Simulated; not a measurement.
# SbP5: from a guess to a relaxed structure, part 2 of 3

Where does this trial cell of SbP5 go when cell and atoms are let free?

DFT PBE, scalar-relativistic, plane waves, PAW.

## (4) Relaxation on the finer mesh

The end of the coarse run is made exact in the group found at a tolerance of 0.06 Å and reduced to its primitive cell.

input.yaml reads:

```yaml
crystal:
  lattice:
    - [0.0, 3.7107714769, 3.7107714769]
    - [3.7107714769, 0.0, 3.7107714769]
    - [3.7107714769, 3.7107714769, 0.0]
  atoms:
    - { symbol: Sb, position: [0.5, 0.5, 0.5] }
    - { symbol: P, position: [0.25, 0.25, 0.25] }
    - { symbol: P, position: [0.8696815533, 0.39095534, 0.8696815533] }
    - { symbol: P, position: [0.8696815533, 0.8696815533, 0.8696815533] }
    - { symbol: P, position: [0.39095534, 0.8696815533, 0.8696815533] }
    - { symbol: P, position: [0.8696815533, 0.8696815533, 0.39095534] }
basis:
  ecutwfc: 420
kpoints:
  mp_grid: { grid: [10, 10, 10] }
hamiltonian:
  xc: pbe
scf:
  occupations: { method: gaussian, width: 0.1 }
output:
  forces: true
  stress: true
  eigenvalues: true
relax:
  adjacent_minimum: "off"
  f_tol: 0.01
  max_steps: 80
  cell: { stress_tol: 0.05 }
```

Launch:

```sh
$ dft run input.yaml --threads 1 --pin off --max-ram 2560MiB --backend cpu --events-out ev --progress --plain --runs-dir out
```

The log of the run:

```text
Warning: RAYON_NUM_THREADS=1 ignored (pool sized by the plan → 1); use --threads N
Engine: dft, x86_64-unknown-linux-gnu
Pseudopotentials: kind: paw
Pseudopotential: Sb, paw, valence charge 15, recommended cutoff 420 eV (normal), Sb.paw
Pseudopotential: P, paw, valence charge 5, recommended cutoff 420 eV (normal), P.paw
Functional definition: PBE
  parameter kappa = 0.804
  parameter beta = 0.06672455060314922
  exchange = pbe_x(kappa = kappa, mu = beta*pi^2/3)
  correlation = pbe_c(beta = beta)
Crystal: 6 atoms, lattice volume = 102.193 Å³
Basis set: ecut = 420 eV, 1989 PW (Γ), exchange–correlation on 72×72×72 points (8 copies of the dense FFT grid, shifted against one another)
Bands: 26, of which v1, the nominal top of the filled ones, is band 20 counted from 1 (19 counted from 0)
Symmetry: 24 space group operations
Space group: F-43m (ITA 216), of the structure as read, at distance tolerance 4.7e-5 Å
k-points: 47 of 1000 (time reversal used)
Non-local potential: Sb, projectors of the file, l = 0: 2, l = 1: 2, l = 2: 2, l = 3: 2
Non-local potential: P, projectors of the file, l = 0: 2, l = 1: 2, l = 2: 2
PAW form: soft (Blöchl's): semilocal exchange-correlation on the pseudo side does not see the compensation charge
PAW one-centre angular grid: Sb, 590 points (default); XC on 64 Gauss nodes
PAW one-centre angular grid: P, 110 points (default); XC on 64 Gauss nodes
Initial density: superposition of atomic densities (neutral atoms: chi_scale 0, normalization atom), corrected by the library's trained network
Initial wavefunctions: pseudopotential atomic-orbital guess
Functional: x = pbe(κ = 0.804, μ = 0.2195149727645171), c = pbe(β = 0.06672455060314922)
SCF iter   1: F=—  HF=-10258.095637 eV  |F-HF|=—  |Δ(HF+E_count)|=         —  Δρ=2.11e-3  dr2=5.73e-3  ethr=1.77e-3  ⟨swp⟩=9.7  Hψ=7241  notcnv=0
preconditioner: auto → Kerker (q_TF=auto, 2.333 Å⁻¹)  [metal: Δε(μ)=0.004 eV  Ē_g=7.769 eV  σ=0.100 eV  W_gap=0.02  n_scr=14 (ndim 8)  ℏωp=20.1 eV  f_vac=0.000  D(μ)=2.24/eV (n_scr^D=14)]
SCF iter   2: F=—  HF=-10258.095076 eV  |F-HF|=—  |Δ(HF+E_count)|=   5.62e-4  Δρ=1.16e-3  dr2=1.01e-3  ethr=1.43e-5  ⟨swp⟩=2.9  Hψ=2778  notcnv=0  defer=1
SCF iter   3: F=—  HF=-10258.095356 eV  |F-HF|=—  |Δ(HF+E_count)|=   2.80e-4  Δρ=3.17e-4  dr2=7.82e-5  ethr=2.51e-6  ⟨swp⟩=2.5  Hψ=1738  notcnv=0  defer=1
SCF iter   4: F=—  HF=-10258.095375 eV  |F-HF|=—  |Δ(HF+E_count)|=   1.92e-5  Δρ=6.94e-5  dr2=4.36e-6  ethr=1.96e-7  ⟨swp⟩=2.6  Hψ=2003  notcnv=0  defer=1
SCF iter   5: F=—  HF=-10258.095375 eV  |F-HF|=—  |Δ(HF+E_count)|=   1.90e-7  Δρ=1.46e-5  dr2=2.06e-7  ethr=1.09e-8  ⟨swp⟩=2.3  Hψ=2108  notcnv=0  defer=1
SCF iter   6: F=-10258.095375 eV  HF=-10258.095375 eV  |F-HF|=2.36e-8  |Δ(HF+E_count)|=   8.17e-8  Δρ=5.50e-6  dr2=3.27e-8  ethr=2.50e-10  ⟨swp⟩=8.6  Hψ=5392  notcnv=0
SCF 1 converged in 6 iterations: F = -10258.095375 eV  dr2 = 3.27e-8
relax step   1: F+E_penalty+E_count = -10258.09537506 eV  Δ(F+E_penalty+E_count) = +0.000e0 eV  max|allowed force component| = 5.432e-2 eV/Å  Δτ_max = 0.0000 Å  P = -0.273 GPa  Ω = 102.193 Å³  (6 SCF iters, dr2 threshold 1.00e-7 eV, accepted)
Crystal: 6 atoms, lattice volume = 102.015 Å³
Initial density: handed on by an earlier stage of this run
Initial wavefunctions: those handed on with the density
iter 1 solved again at ethr=1.50e-7 eV; its pass at ethr=3.10e-3 eV (dr2=5.98e-5 eV) is discarded
SCF iter   1: F=—  HF=-10258.096608 eV  |F-HF|=—  |Δ(HF+E_count)|=         —  Δρ=1.93e-4  dr2=7.50e-5  ethr=1.50e-7  ⟨swp⟩=3.0  Hψ=7388  notcnv=0
preconditioner: auto → Kerker (q_TF=auto, 2.334 Å⁻¹)  [metal: Δε(μ)=0.011 eV  Ē_g=7.783 eV  σ=0.100 eV  W_gap=0.06  n_scr=14 (ndim 8)  ℏωp=20.1 eV  f_vac=0.000  D(μ)=2.28/eV (n_scr^D=14)]
SCF iter   2: F=—  HF=-10258.096595 eV  |F-HF|=—  |Δ(HF+E_count)|=   1.28e-5  Δρ=1.16e-4  dr2=2.25e-5  ethr=1.50e-7  ⟨swp⟩=1.4  Hψ=1361  notcnv=0
SCF iter   3: F=—  HF=-10258.096590 eV  |F-HF|=—  |Δ(HF+E_count)|=   5.49e-6  Δρ=2.22e-5  dr2=6.88e-7  ethr=5.63e-8  ⟨swp⟩=2.0  Hψ=1734  notcnv=0
SCF iter   4: F=-10258.096589 eV  HF=-10258.096589 eV  |F-HF|=6.30e-9  |Δ(HF+E_count)|=   1.01e-7  Δρ=6.25e-6  dr2=3.40e-8  ethr=4.65e-10  ⟨swp⟩=6.4  Hψ=5291  notcnv=0
SCF 2 converged in 4 iterations: F = -10258.096589 eV  dr2 = 3.40e-8
relax step   2: F+E_penalty+E_count = -10258.09658948 eV  Δ(F+E_penalty+E_count) = -1.214e-3 eV  max|allowed force component| = 5.134e-2 eV/Å  Δτ_max = 0.0027 Å  P = -0.060 GPa  Ω = 102.015 Å³  energy of the carried Pulay correction = +3.685e-5 eV  (4 SCF iters, dr2 threshold 1.86e-7 eV, accepted)
Crystal: 6 atoms, lattice volume = 101.661 Å³
iter 1 solved again at ethr=1.22e-5 eV; its pass at ethr=3.10e-3 eV (dr2=4.87e-3 eV) is discarded
SCF iter   1: F=—  HF=-10258.104308 eV  |F-HF|=—  |Δ(HF+E_count)|=         —  Δρ=1.78e-3  dr2=5.86e-3  ethr=1.22e-5  ⟨swp⟩=2.0  Hψ=7348  notcnv=0
preconditioner: auto → Kerker (q_TF=auto, 2.335 Å⁻¹)  [metal: Δε(μ)=0.011 eV  Ē_g=7.835 eV  σ=0.100 eV  W_gap=0.06  n_scr=14 (ndim 8)  ℏωp=20.2 eV  f_vac=0.000  D(μ)=2.33/eV (n_scr^D=14)]
SCF iter   2: F=—  HF=-10258.103333 eV  |F-HF|=—  |Δ(HF+E_count)|=   9.76e-4  Δρ=1.07e-3  dr2=1.76e-3  ethr=1.22e-5  ⟨swp⟩=1.3  Hψ=1291  notcnv=0
SCF iter   3: F=—  HF=-10258.102905 eV  |F-HF|=—  |Δ(HF+E_count)|=   4.28e-4  Δρ=2.06e-4  dr2=6.11e-5  ethr=4.41e-6  ⟨swp⟩=2.0  Hψ=1737  notcnv=0
SCF iter   4: F=—  HF=-10258.102894 eV  |F-HF|=—  |Δ(HF+E_count)|=   1.03e-5  Δρ=5.51e-5  dr2=3.20e-6  ethr=1.53e-7  ⟨swp⟩=2.1  Hψ=1810  notcnv=0
SCF iter   5: F=-10258.102894 eV  HF=-10258.102894 eV  |F-HF|=4.04e-8  |Δ(HF+E_count)|=   1.02e-7  Δρ=9.75e-6  dr2=1.07e-7  ethr=4.12e-10  ⟨swp⟩=5.0  Hψ=6208  notcnv=0
SCF 3 converged in 5 iterations: F = -10258.102894 eV  dr2 = 1.07e-7
relax step   3: F+E_penalty+E_count = -10258.10289429 eV  Δ(F+E_penalty+E_count) = -6.305e-3 eV  max|allowed force component| = 1.602e-2 eV/Å  Δτ_max = 0.0268 Å  P = +1.041 GPa  Ω = 101.661 Å³  energy of the carried Pulay correction = +1.103e-4 eV  (5 SCF iters, dr2 threshold 1.65e-7 eV, accepted)
Crystal: 6 atoms, lattice volume = 102.813 Å³
iter 1 solved again at ethr=2.25e-6 eV; its pass at ethr=3.10e-3 eV (dr2=8.98e-4 eV) is discarded
SCF iter   1: F=—  HF=-10258.110397 eV  |F-HF|=—  |Δ(HF+E_count)|=         —  Δρ=8.23e-4  dr2=9.18e-4  ethr=2.25e-6  ⟨swp⟩=2.2  Hψ=7706  notcnv=0
preconditioner: auto → Kerker (q_TF=auto, 2.331 Å⁻¹)  [metal: Δε(μ)=0.011 eV  Ē_g=7.793 eV  σ=0.100 eV  W_gap=0.06  n_scr=14 (ndim 8)  ℏωp=20.1 eV  f_vac=0.000  D(μ)=2.40/eV (n_scr^D=14)]
SCF iter   2: F=—  HF=-10258.110268 eV  |F-HF|=—  |Δ(HF+E_count)|=   1.29e-4  Δρ=5.08e-4  dr2=3.27e-4  ethr=2.25e-6  ⟨swp⟩=1.1  Hψ=1225  notcnv=0
SCF iter   3: F=—  HF=-10258.110206 eV  |F-HF|=—  |Δ(HF+E_count)|=   6.26e-5  Δρ=8.16e-5  dr2=8.52e-6  ethr=8.17e-7  ⟨swp⟩=2.1  Hψ=1717  notcnv=0
SCF iter   4: F=—  HF=-10258.110205 eV  |F-HF|=—  |Δ(HF+E_count)|=   8.81e-7  Δρ=2.41e-5  dr2=6.46e-7  ethr=2.13e-8  ⟨swp⟩=2.3  Hψ=1842  notcnv=0
SCF iter   5: F=-10258.110205 eV  HF=-10258.110205 eV  |F-HF|=4.49e-9  |Δ(HF+E_count)|=   7.91e-9  Δρ=3.61e-6  dr2=1.56e-8  ethr=1.50e-9  ⟨swp⟩=6.0  Hψ=5138  notcnv=0
SCF 4 converged in 5 iterations: F = -10258.110205 eV  dr2 = 1.56e-8
relax step   4: F+E_penalty+E_count = -10258.11020493 eV  Δ(F+E_penalty+E_count) = -7.311e-3 eV  max|allowed force component| = 1.715e-2 eV/Å  Δτ_max = 0.0143 Å  P = +0.596 GPa  Ω = 102.813 Å³  energy of the carried Pulay correction = -1.278e-4 eV  (5 SCF iters, dr2 threshold 6.00e-7 eV, accepted)
Crystal: 6 atoms, lattice volume = 105.176 Å³
Basis set: ecut = 420 eV, 2085 PW (Γ), exchange–correlation on 72×72×72 points (8 copies of the dense FFT grid, shifted against one another)
iter 1 solved again at ethr=3.45e-5 eV; its pass at ethr=3.10e-3 eV (dr2=1.38e-2 eV) is discarded
SCF iter   1: F=—  HF=-10258.115510 eV  |F-HF|=—  |Δ(HF+E_count)|=         —  Δρ=2.85e-3  dr2=1.45e-2  ethr=3.45e-5  ⟨swp⟩=2.0  Hψ=7967  notcnv=0
preconditioner: auto → Kerker (q_TF=auto, 2.322 Å⁻¹)  [metal: Δε(μ)=0.023 eV  Ē_g=7.776 eV  σ=0.100 eV  W_gap=0.13  n_scr=14 (ndim 8)  ℏωp=19.8 eV  f_vac=0.000  D(μ)=3.25/eV (n_scr^D=14)]
SCF iter   2: F=—  HF=-10258.113144 eV  |F-HF|=—  |Δ(HF+E_count)|=   2.37e-3  Δρ=1.72e-3  dr2=4.70e-3  ethr=3.45e-5  ⟨swp⟩=1.1  Hψ=1225  notcnv=0
SCF iter   3: F=—  HF=-10258.112089 eV  |F-HF|=—  |Δ(HF+E_count)|=   1.06e-3  Δρ=3.25e-4  dr2=1.37e-4  ethr=1.18e-5  ⟨swp⟩=2.3  Hψ=1797  notcnv=0
SCF iter   4: F=—  HF=-10258.112080 eV  |F-HF|=—  |Δ(HF+E_count)|=   8.74e-6  Δρ=1.10e-4  dr2=1.50e-5  ethr=3.43e-7  ⟨swp⟩=2.4  Hψ=1799  notcnv=0
SCF iter   5: F=-10258.112079 eV  HF=-10258.112079 eV  |F-HF|=2.91e-7  |Δ(HF+E_count)|=   1.11e-6  Δρ=1.69e-5  dr2=5.45e-7  ethr=1.50e-9  ⟨swp⟩=5.6  Hψ=6438  notcnv=0
SCF 5 converged in 5 iterations: F = -10258.112079 eV  dr2 = 5.45e-7
relax step   5: F+E_penalty+E_count = -10258.11207883 eV  Δ(F+E_penalty+E_count) = -1.874e-3 eV  max|allowed force component| = 6.733e-2 eV/Å  Δτ_max = 0.0461 Å  P = +0.780 GPa  Ω = 105.176 Å³  energy of the carried Pulay correction = -6.076e-4 eV  (5 SCF iters, dr2 threshold 6.00e-7 eV, accepted)
Crystal: 6 atoms, lattice volume = 106.082 Å³
iter 1 solved again at ethr=1.11e-5 eV; its pass at ethr=3.10e-3 eV (dr2=4.43e-3 eV) is discarded
SCF iter   1: F=—  HF=-10258.114795 eV  |F-HF|=—  |Δ(HF+E_count)|=         —  Δρ=1.31e-3  dr2=4.41e-3  ethr=1.11e-5  ⟨swp⟩=2.1  Hψ=7487  notcnv=0
preconditioner: auto → Kerker (q_TF=auto, 2.319 Å⁻¹)  [metal: Δε(μ)=0.023 eV  Ē_g=7.688 eV  σ=0.100 eV  W_gap=0.13  n_scr=14 (ndim 8)  ℏωp=19.7 eV  f_vac=0.000  D(μ)=2.87/eV (n_scr^D=14)]
SCF iter   2: F=—  HF=-10258.113939 eV  |F-HF|=—  |Δ(HF+E_count)|=   8.56e-4  Δρ=7.47e-4  dr2=1.20e-3  ethr=1.10e-5  ⟨swp⟩=1.6  Hψ=1380  notcnv=0
SCF iter   3: F=—  HF=-10258.113616 eV  |F-HF|=—  |Δ(HF+E_count)|=   3.24e-4  Δρ=1.51e-4  dr2=3.82e-5  ethr=3.00e-6  ⟨swp⟩=2.1  Hψ=1848  notcnv=0
SCF iter   4: F=—  HF=-10258.113615 eV  |F-HF|=—  |Δ(HF+E_count)|=   5.33e-7  Δρ=5.23e-5  dr2=2.66e-6  ethr=9.56e-8  ⟨swp⟩=2.7  Hψ=1946  notcnv=0
SCF iter   5: F=-10258.113615 eV  HF=-10258.113615 eV  |F-HF|=4.25e-8  |Δ(HF+E_count)|=   5.37e-9  Δρ=8.08e-6  dr2=9.44e-8  ethr=1.50e-9  ⟨swp⟩=7.5  Hψ=5544  notcnv=0
SCF 6 converged in 5 iterations: F = -10258.113615 eV  dr2 = 9.44e-8
relax step   6: F+E_penalty+E_count = -10258.11361501 eV  Δ(F+E_penalty+E_count) = -1.536e-3 eV  max|allowed force component| = 3.585e-2 eV/Å  Δτ_max = 0.0153 Å  P = -0.669 GPa  Ω = 106.082 Å³  energy of the carried Pulay correction = -7.887e-4 eV  (5 SCF iters, dr2 threshold 6.00e-7 eV, accepted)
Crystal: 6 atoms, lattice volume = 105.349 Å³
iter 1 solved again at ethr=6.25e-7 eV; its pass at ethr=3.10e-3 eV (dr2=2.50e-4 eV) is discarded
SCF iter   1: F=—  HF=-10258.115682 eV  |F-HF|=—  |Δ(HF+E_count)|=         —  Δρ=3.20e-4  dr2=3.10e-4  ethr=6.25e-7  ⟨swp⟩=3.1  Hψ=7460  notcnv=0
preconditioner: auto → Kerker (q_TF=auto, 2.322 Å⁻¹)  [metal: Δε(μ)=0.030 eV  Ē_g=7.731 eV  σ=0.100 eV  W_gap=0.17  n_scr=14 (ndim 8)  ℏωp=19.8 eV  f_vac=0.000  D(μ)=2.90/eV (n_scr^D=14)]
SCF iter   2: F=—  HF=-10258.115624 eV  |F-HF|=—  |Δ(HF+E_count)|=   5.85e-5  Δρ=1.70e-4  dr2=7.63e-5  ethr=6.25e-7  ⟨swp⟩=1.7  Hψ=1545  notcnv=0
SCF iter   3: F=—  HF=-10258.115603 eV  |F-HF|=—  |Δ(HF+E_count)|=   2.11e-5  Δρ=3.18e-5  dr2=1.96e-6  ethr=1.91e-7  ⟨swp⟩=2.0  Hψ=1779  notcnv=0
SCF iter   4: F=-10258.115602 eV  HF=-10258.115602 eV  |F-HF|=2.83e-9  |Δ(HF+E_count)|=   3.00e-7  Δρ=1.22e-5  dr2=1.09e-7  ethr=1.50e-9  ⟨swp⟩=8.1  Hψ=5778  notcnv=0
SCF 7 converged in 4 iterations: F = -10258.115602 eV  dr2 = 1.09e-7
relax step   7: F+E_penalty+E_count = -10258.11560233 eV  Δ(F+E_penalty+E_count) = -1.987e-3 eV  max|allowed force component| = 1.029e-3 eV/Å  Δτ_max = 0.0018 Å  P = -0.037 GPa  Ω = 105.349 Å³  energy of the carried Pulay correction = -6.423e-4 eV  (4 SCF iters, dr2 threshold 6.00e-7 eV, accepted)
Initial wavefunctions: pseudopotential atomic-orbital guess (no wavefunctions were taken with the density)
iter 1 solved again at ethr=2.80e-7 eV; its pass at ethr=3.10e-3 eV (dr2=1.12e-4 eV) is discarded
SCF iter   1: F=—  HF=-10258.116340 eV  |F-HF|=—  |Δ(HF+E_count)|=         —  Δρ=3.00e-5  dr2=2.09e-7  ethr=2.80e-7  ⟨swp⟩=3.6  Hψ=10818  notcnv=0
preconditioner: auto → Kerker (q_TF=auto, 2.322 Å⁻¹)  [metal: Δε(μ)=0.031 eV  Ē_g=7.730 eV  σ=0.100 eV  W_gap=0.17  n_scr=14 (ndim 8)  ℏωp=19.8 eV  f_vac=0.000  D(μ)=2.89/eV (n_scr^D=14)]
SCF iter   2: F=—  HF=-10258.116345 eV  |F-HF|=—  |Δ(HF+E_count)|=   5.08e-6  Δρ=1.56e-5  dr2=6.84e-8  ethr=5.22e-10  ⟨swp⟩=2.9  Hψ=2289  notcnv=0
SCF iter   3: F=—  HF=-10258.116346 eV  |F-HF|=—  |Δ(HF+E_count)|=   1.90e-7  Δρ=3.08e-6  dr2=6.77e-9  ethr=1.71e-10  ⟨swp⟩=2.0  Hψ=1918  notcnv=0
SCF iter   4: F=—  HF=-10258.116346 eV  |F-HF|=—  |Δ(HF+E_count)|=  4.00e-10  Δρ=9.20e-7  dr2=4.47e-10  ethr=1.69e-11  ⟨swp⟩=3.0  Hψ=2245  notcnv=0
SCF iter   5: F=-10258.116346 eV  HF=-10258.116346 eV  |F-HF|=7.28e-12  |Δ(HF+E_count)|=  4.18e-10  Δρ=2.18e-7  dr2=4.32e-11  ethr=1.00e-12  ⟨swp⟩=6.8  Hψ=5358  notcnv=0
SCF 8 converged in 5 iterations: F = -10258.116346 eV  dr2 = 4.32e-11
relax step   8: F+E_penalty+E_count = -10258.11634567 eV  Δ(F+E_penalty+E_count) = -7.433e-4 eV  max|allowed force component| = 1.009e-3 eV/Å  Δτ_max = 0.0000 Å  P = -0.026 GPa  Ω = 105.349 Å³  stress off target by 2.59e-2 GPa  SCF on the basis re-selected at this cell (its energy is not comparable with the rows above)  (5 SCF iters)
basis re-selected at this cell: Δ(F+E_penalty+E_count) = -7.433e-4 eV, ΔP = +0.011 GPa vs the last step (what re-selecting the basis moved, of the pressure what is left beyond the Pulay correction that the steps carried, after the strain that the cell walked since its last selection, with what the two solves' SCF thresholds leave and, on support functions, any second-order correction that the steps lacked; it is no measure of the basis error at this ecutwfc). This SCF's stress stands 2.59e-2 GPa from its target on what of the cell is left free (relax.cell.stress_tol is 5.00e-2 GPa) and its largest allowed force component is 1.01e-3 eV/Å (relax.f_tol is 1.00e-2 eV/Å): within both
SCF converged after 5 iterations
Free energy (F): -10258.116346 eV
Harris-Foulkes:  -10258.116346 eV  (|F-HF|=7.28e-12)
Internal energy: -10258.101900 eV  (E = F + TS)
E sigma→0 (E₀):  -10258.109123 eV
Entropy (-TS):   -0.014446 eV (-2.408 meV/atom)
Fermi energy:    10.385514 eV
--- Per-component energies (eV) ---
  E_band       = -64.660169
  E_kinetic    = 550.557841
  E_local      = -1844.930864  (includes V_loc(G=0)·N_el)
  E_nonlocal   = 529.667617
  E_hartree    = 812.873759
  E_xc         = -442.753199
  E_vxc        = -396.487025  (∫ρ·V_xc dr)
  E_paw        = -7420.124899  (= ΣΔE_a)
  E_vpaw       = -529.215139  (= ΣTr[D̂ρ^β])
  E_aug_tail   = 0.000017  (compensation charges beyond the density's cutoff)
  E_ewald      = -2443.392171
  E_smearing   = -0.014446  (= −TS)
  E_closure    = 0.000000  (closes the sum)
  Σ components = -10258.116346   (vs F -10258.116346, Δ=0.00e0)
--- Forces (eV/Å), atoms counted from 1 ---
  atom   1  Sb    -0.00000000    -0.00000000    -0.00000000
  atom   2  P     -0.00000000     0.00000000     0.00000000
  atom   3  P     -0.00100945     0.00100945    -0.00100945
  atom   4  P      0.00100945     0.00100945     0.00100945
  atom   5  P      0.00100945    -0.00100945    -0.00100945
  atom   6  P     -0.00100945    -0.00100945     0.00100945
  max |Σ_I F_I| component: 1.29e-16 eV/Å
--- Stress (GPa, compression-positive) ---
       -0.025864       0.000000       0.000000
        0.000000      -0.025864       0.000000
        0.000000       0.000000      -0.025864
  P = ⅓ Tr σ = -0.0259 GPa (-0.259 kbar)
--- Band table (eV; the first three rows and the last of 47) ---
  k-point 0: bands = ["-19.2458", "-19.2458", "-19.2458", "-19.2444", "-19.2444", "-5.3113", "0.2604", "1.4630", "1.4630", "1.4630", "2.6584", "3.5399", "4.4403", "4.4403", "4.4403", "6.8081", "6.8081", "7.4850", "7.4850", "7.4850", "12.8456", "12.8456", "12.8456", "14.0607", "14.0607", "14.0607"]
  k-point 1: bands = ["-19.2458", "-19.2457", "-19.2457", "-19.2444", "-19.2444", "-5.2535", "0.0015", "1.3973", "1.4202", "1.4202", "2.5228", "3.5335", "4.5380", "4.5380", "4.9602", "6.4131", "6.4131", "7.8289", "8.0693", "8.0693", "12.2305", "12.6584", "12.6584", "13.7428", "13.7428", "14.0753"]
  k-point 2: bands = ["-19.2458", "-19.2456", "-19.2456", "-19.2444", "-19.2444", "-5.0867", "-0.6072", "1.2049", "1.3197", "1.3197", "2.2968", "3.7384", "4.7022", "4.7022", "6.0683", "6.1308", "6.1308", "8.6904", "9.0029", "9.0029", "11.0480", "11.8228", "11.8228", "13.5564", "13.5564", "14.1142"]
  k-point 46: bands = ["-19.2458", "-19.2454", "-19.2451", "-19.2446", "-19.2442", "-4.1198", "-1.4342", "-0.8353", "-0.6720", "1.6694", "2.4018", "4.8723", "4.9563", "7.6545", "7.7570", "8.0982", "8.2561", "8.3578", "8.9816", "10.2623", "10.3420", "11.5185", "11.6293", "12.0431", "12.5876", "12.6253"]
--- Relaxed structure (7 steps of the walk, 7 accepted, 1 SCFs on fresh bases) ---
  F+E_penalty+E_count = -10258.11634567 eV   max|allowed force component| = 1.009e-3 eV/Å   (the final SCF, on the basis selected at the relaxed cell)
  cell:  # Å, volume = 105.3486 Å³
    - [-7.460878238728924e-33, 3.74857589125194, 3.74857589125194]
    - [3.74857589125194, 3.7534011021201166e-33, 3.74857589125194]
    - [3.74857589125194, 3.74857589125194, -6.208060012783505e-33]
  atoms:
    - { symbol: Sb, position: [0.5, 0.5, 0.5] }
    - { symbol: P, position: [0.25, 0.25, 0.25] }
    - { symbol: P, position: [0.8637455750338892, 0.40876327489833275, 0.863745575033889] }
    - { symbol: P, position: [0.8637455750338892, 0.8637455750338892, 0.8637455750338892] }
    - { symbol: P, position: [0.40876327489833275, 0.8637455750338892, 0.863745575033889] }
    - { symbol: P, position: [0.8637455750338892, 0.8637455750338892, 0.40876327489833275] }
```

Run time: 81 s. Hardware: 1 thread of Intel Xeon at 2.70GHz, shared host; peak memory 0.44 GiB.

Relaxation path:

```csv
step,E - E(step 1) (eV/cell),largest force component (eV/Å),pressure (GPa),volume (Å³)
1,0.0000,0.0543,-0.27,102.19
2,-0.0012,0.0513,-0.06,102.02
3,-0.0075,0.0160,1.04,101.66
4,-0.0148,0.0171,0.60,102.81
5,-0.0167,0.0673,0.78,105.18
6,-0.0182,0.0359,-0.67,106.08
7,-0.0202,0.0010,-0.04,105.35
8,-0.0210,0.0010,-0.03,105.35
```

Step 1 is the start. Step 8 repeats the geometry before it on a plane-wave basis chosen anew for that cell, so its energy need not be comparable with the rows above.

Lengths and angles in the start's conventional setting:

|  | before | after | change |
| --- | --- | --- | --- |
| a (Å) | 7.422 | 7.497 | +1.0 % |
| b (Å) | 7.422 | 7.497 | +1.0 % |
| c (Å) | 7.422 | 7.497 | +1.0 % |
| volume (Å³/atom) | 17.03 | 17.56 | +3.1 % |
| shortest distance (Å) | 2.512 | 2.412 | -4.0 % |
| space group (0.01 Å) | F-43m | F-43m | same |

Forces and stress were held to the start's 24 operations: a distortion of lower symmetry was not tested.

[end of part 2 of 3]
